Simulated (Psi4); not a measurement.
# BLYP/def2-SVP (core potential) run of CH6O3Sn (SMILES C[Sn](O)(O)O)

What is the vertical ionisation energy of CH6O3Sn at BLYP/def2-SVP (core potential)? The job is set up through a Python script.

Program for the calculation: Psi4 1.11.

2 further runs of the same task are left out: 2 set aside as unsound or not needed. Runs told in other sessions of the task aren't counted.

## (1) The structure to begin with

CH6O3Sn has 11 atoms, charge 0, and is taken as a singlet. As SMILES, `C[Sn](O)(O)O`. The coordinates come from a PBE0-D4/def2-TZVP relaxation. This is one conformer, not always the lowest.

Bond lengths: C1–Sn2 2.109 Å, Sn2–O3 1.959 Å, Sn2–O4 1.959 Å, Sn2–O5 1.959 Å, C1–H6 1.089 Å, C1–H7 1.089 Å, C1–H8 1.089 Å, O3–H9 0.961 Å, O4–H10 0.961 Å, O5–H11 0.961 Å. Some angles: C1–Sn2–O3 112.6°, C1–Sn2–O4 112.6°, C1–Sn2–O5 112.6°, O3–Sn2–O4 106.2°, O3–Sn2–O5 106.2°, O4–Sn2–O5 106.2°, Sn2–C1–H6 109.0°, Sn2–C1–H7 109.1°, Sn2–C1–H8 109.0°, Sn2–O3–H9 111.8°.

## (2) Energy and forces at BLYP/def2-SVP (core potential)

ch6o3sn.xyz

```xyz
11
CH6O3Sn
C     -1.634780     0.821450     0.161210
Sn     0.242220    -0.121540    -0.023890
O      0.658370    -1.274060     1.505120
O      1.718000     1.160190    -0.160160
O      0.358560    -1.259930    -1.614460
H     -1.512400     1.751180     0.714920
H     -2.026840     1.031120    -0.832930
H     -2.314250     0.158830     0.695300
H      1.532360    -1.093390     1.861260
H      2.293460     0.964390    -0.904370
H      0.685300    -2.138250    -1.402000
```

job.py

```python
import psi4

psi4.set_memory('2200 MB')
psi4.set_num_threads(1)
psi4.set_output_file('run.log', False)

with open('ch6o3sn.xyz') as f:
    atoms = ''.join(f.readlines()[2:])
geom = psi4.geometry('0 1\n' + atoms + 'symmetry c1')

options = {'basis': 'def2-SVP', 'puream': True, 'e_convergence': 1e-09, 'd_convergence': 1e-08, 'scf_type': 'pk', 'dft_radial_points': 99, 'dft_spherical_points': 590}
psi4.set_options(options)

e_tot, wfn = psi4.gradient('blyp', return_wfn=True)
psi4.oeprop(wfn, 'MULLIKEN_CHARGES', 'LOWDIN_CHARGES', 'WIBERG_LOWDIN_INDICES', title='BLYP')
print('gradient / Eh bohr^-1')
print(e_tot.np.round(6))
print(f'energy = {wfn.energy():.10f} Eh')
```

The run is started by

```sh
$ python job.py
```

run.log:

```text
[...]
    !!!  WARNING: ECP capability is in beta. Please check occupations closely.  !!!
[...]
  Running in c1 symmetry.
[...]
  Nuclear repulsion =  302.222051701947294
[...]
  Multiplicity = 1
[...]
  Nalpha       = 29
  Nbeta        = 29
[...]
    Number of basis functions: 112
[...]
   @RKS iter   1:  -480.49235092674223   -9.75833e-01   1.30909e-02 DIIS/ADIIS
[...]
   @RKS iter  12:  -481.38782662373160   -3.52429e-12   5.39341e-09 DIIS
[...]
  @RKS Final Energy:  -481.38782662373160
   => Energetics <=
    Nuclear Repulsion Energy =            302.2220517019472936
    One-Electron Energy =               -1345.0503965239470290
    Two-Electron Energy =                 612.9372334590427727
    DFT Exchange-Correlation Energy =     -51.4967152607746570
    Empirical Dispersion Energy =           0.0000000000000000
    VV10 Nonlocal Energy =                  0.0000000000000000
    Total Energy =                       -481.3878266237315984
[...]
 Multipole Moments:
 ------------------------------------------------------------------------------------
     Multipole            Electronic (a.u.)      Nuclear  (a.u.)        Total (a.u.)
 ------------------------------------------------------------------------------------
 L = 1.  Multiply by 2.5417464519 to convert [e a0] to [Debye]
 Dipole X            :          0.1801991           -0.2015278           -0.0213287
 Dipole Y            :         -0.0877782            0.0980447            0.0102666
 Dipole Z            :         -0.0190772            0.0208691            0.0017920
 Magnitude           :                                                    0.0237387
[...]
  -Total Gradient:
     Atom            X                  Y                   Z
    ------   -----------------  -----------------  -----------------
       1        0.004037880250    -0.002022599847    -0.000394028501
       2        0.010162457270    -0.005100067466    -0.001005678389
       3        0.010667853100     0.018436090730    -0.014246186107
       4       -0.008981655260    -0.021088402025    -0.011556298102
       5        0.004887079017    -0.000672947476     0.025156046971
       6       -0.001198004505    -0.009314060271    -0.005466821839
       7        0.003965713603    -0.002048763617     0.009900447053
       8        0.006780728303     0.006557515888    -0.005377122129
       9       -0.015148683858    -0.003537760492    -0.005866434834
      10       -0.009621041220     0.003725756453     0.013038712335
      11       -0.005603502617     0.015083273000    -0.004166048784
[...]
```

The script printed:

```text
gradient / Eh bohr^-1
[[ 0.004038 -0.002023 -0.000394]
 [ 0.010162 -0.0051   -0.001006]
 [ 0.010668  0.018436 -0.014246]
 [-0.008982 -0.021088 -0.011556]
 [ 0.004887 -0.000673  0.025156]
 [-0.001198 -0.009314 -0.005467]
 [ 0.003966 -0.002049  0.0099  ]
 [ 0.006781  0.006558 -0.005377]
 [-0.015149 -0.003538 -0.005866]
 [-0.009621  0.003726  0.013039]
 [-0.005604  0.015083 -0.004166]]
energy = -481.3878266237 Eh
```

Run time: 25 s. Hardware: 1 thread of Intel Xeon 6975P-C (Granite Rapids), shared host; peak memory 0.87 GiB.

## (3) The doublet cation: the energy at UBLYP/def2-SVP (core potential)

ch6o3sn.xyz is that of step 2.

calc.py

```python
import psi4

psi4.set_memory(2200000000)
psi4.set_num_threads(1)
psi4.set_output_file('output.dat', False)

with open('ch6o3sn.xyz') as f:
    atoms = ''.join(f.readlines()[2:])
molecule = psi4.geometry('1 2\n' + atoms + 'symmetry c1')

psi4.set_options({
    'basis': 'def2-SVP',
    'reference': 'uks',
    'puream': True,
    'e_convergence': 1e-09,
    'd_convergence': 1e-08,
    'scf_type': 'pk',
    'dft_radial_points': 99,
    'dft_spherical_points': 590,
    'maxiter': 100,
})

e_tot, wfn = psi4.energy("BLYP", return_wfn=True)
psi4.oeprop(wfn, "WIBERG_LOWDIN_INDICES", "MAYER_INDICES", "MULLIKEN_CHARGES", title="BLYP")
print(f'total energy {e_tot:.8f} hartree = {e_tot * 27.211386:.5f} eV')
```

The run is started by

```sh
$ python calc.py
```

output.dat:

```text
[...]
    !!!  WARNING: ECP capability is in beta. Please check occupations closely.  !!!
[...]
  Running in c1 symmetry.
[...]
  Nuclear repulsion =  302.222051701947294
[...]
  Multiplicity = 2
[...]
  Nalpha       = 29
  Nbeta        = 28
[...]
    Number of basis functions: 112
[...]
   @UKS iter   1:  -480.31439546335275   -7.97877e-01   1.13213e-02 ADIIS/DIIS
[...]
   @UKS iter  20:  -481.04677719862343   -2.96723e-11   3.78215e-09 DIIS
[...]
   @S^2 Observed:                7.533219297E-01
[...]
  @UKS Final Energy:  -481.04677719862343
   => Energetics <=
    Nuclear Repulsion Energy =            302.2220517019472936
    One-Electron Energy =               -1331.6177395311810869
    Two-Electron Energy =                 599.4793421123151802
    DFT Exchange-Correlation Energy =     -51.1304314817047967
    Empirical Dispersion Energy =           0.0000000000000000
    VV10 Nonlocal Energy =                  0.0000000000000000
    Total Energy =                       -481.0467771986234311
  UHF NO Occupations:
  HONO-2 :   27  A 1.9994946
  HONO-1 :   28  A 1.9994941
[...]
 Multipole Moments:
 ------------------------------------------------------------------------------------
     Multipole            Electronic (a.u.)      Nuclear  (a.u.)        Total (a.u.)
 ------------------------------------------------------------------------------------
 L = 1.  Multiply by 2.5417464519 to convert [e a0] to [Debye]
 Dipole X            :          0.2818210           -0.2015278            0.0802932
 Dipole Y            :         -0.1390104            0.0980447           -0.0409657
 Dipole Z            :         -0.0290931            0.0208691           -0.0082239
 Magnitude           :                                                    0.0905142
[...]
  Mulliken Charges: (a.u.)
   Center  Symbol    Alpha    Beta     Spin     Total
       1     C     3.14471  2.96725  0.17746 -0.11196
       2    SN    10.55279 10.57621 -0.02342  0.87100
       3     O     4.27887  3.99038  0.28849 -0.26926
       4     O     4.27886  3.99038  0.28847 -0.26924
       5     O     4.27888  3.99039  0.28849 -0.26927
       6     H     0.43924  0.43938 -0.00014  0.12138
       7     H     0.43924  0.43938 -0.00014  0.12138
       8     H     0.43924  0.43937 -0.00014  0.12139
       9     H     0.38272  0.38909 -0.00636  0.22819
      10     H     0.38272  0.38909 -0.00636  0.22819
      11     H     0.38272  0.38909 -0.00637  0.22819
[...]
```

The script printed:

```text
total energy -481.04677720 hartree = -13089.94954 eV
```

Wall time 39 s (1 thread of Intel Xeon 6975P-C (Granite Rapids), shared host); peak memory 0.88 GiB.

## (4) Summary of results

Level: BLYP/def2-SVP (core potential).

| quantity | value |
| --- | --- |
| singlet CH6O3Sn: total energy | -481.38783 Eh |
| singlet CH6O3Sn: dipole moment | 0.06 D |
| singlet CH6O3Sn: HOMO energy | -6.24 eV |
| singlet CH6O3Sn: LUMO energy | -1.27 eV |
| singlet CH6O3Sn: HOMO–LUMO gap | 4.97 eV |
| singlet CH6O3Sn: largest force on an atom | 1.320 eV/Å |
| doublet cation: total energy | -481.04678 Eh |
| doublet cation: HOMO energy (highest over α and β) | -12.60 eV |
| doublet cation: LUMO energy (lowest over α and β) | -12.31 eV |
| doublet cation: ⟨S²⟩ | 0.753 |
| vertical ionisation energy (to the doublet cation) | 9.280 eV |

What this shows: Removing an electron at fixed nuclei costs 9.28 eV (214 kcal/mol). The largest force (singlet CH6O3Sn) is 1.32 eV/Å: the shape isn't a stationary point for this species at this level. −ε(HOMO) before ionisation, 6.24 eV, is 3.04 eV below this ionisation energy. Mulliken charges (singlet CH6O3Sn) run from -0.42 on O5 to +0.74 on Sn2; they depend strongly on the basis. Mulliken charges (doublet cation) run from -0.27 on O5 to +0.87 on Sn2.
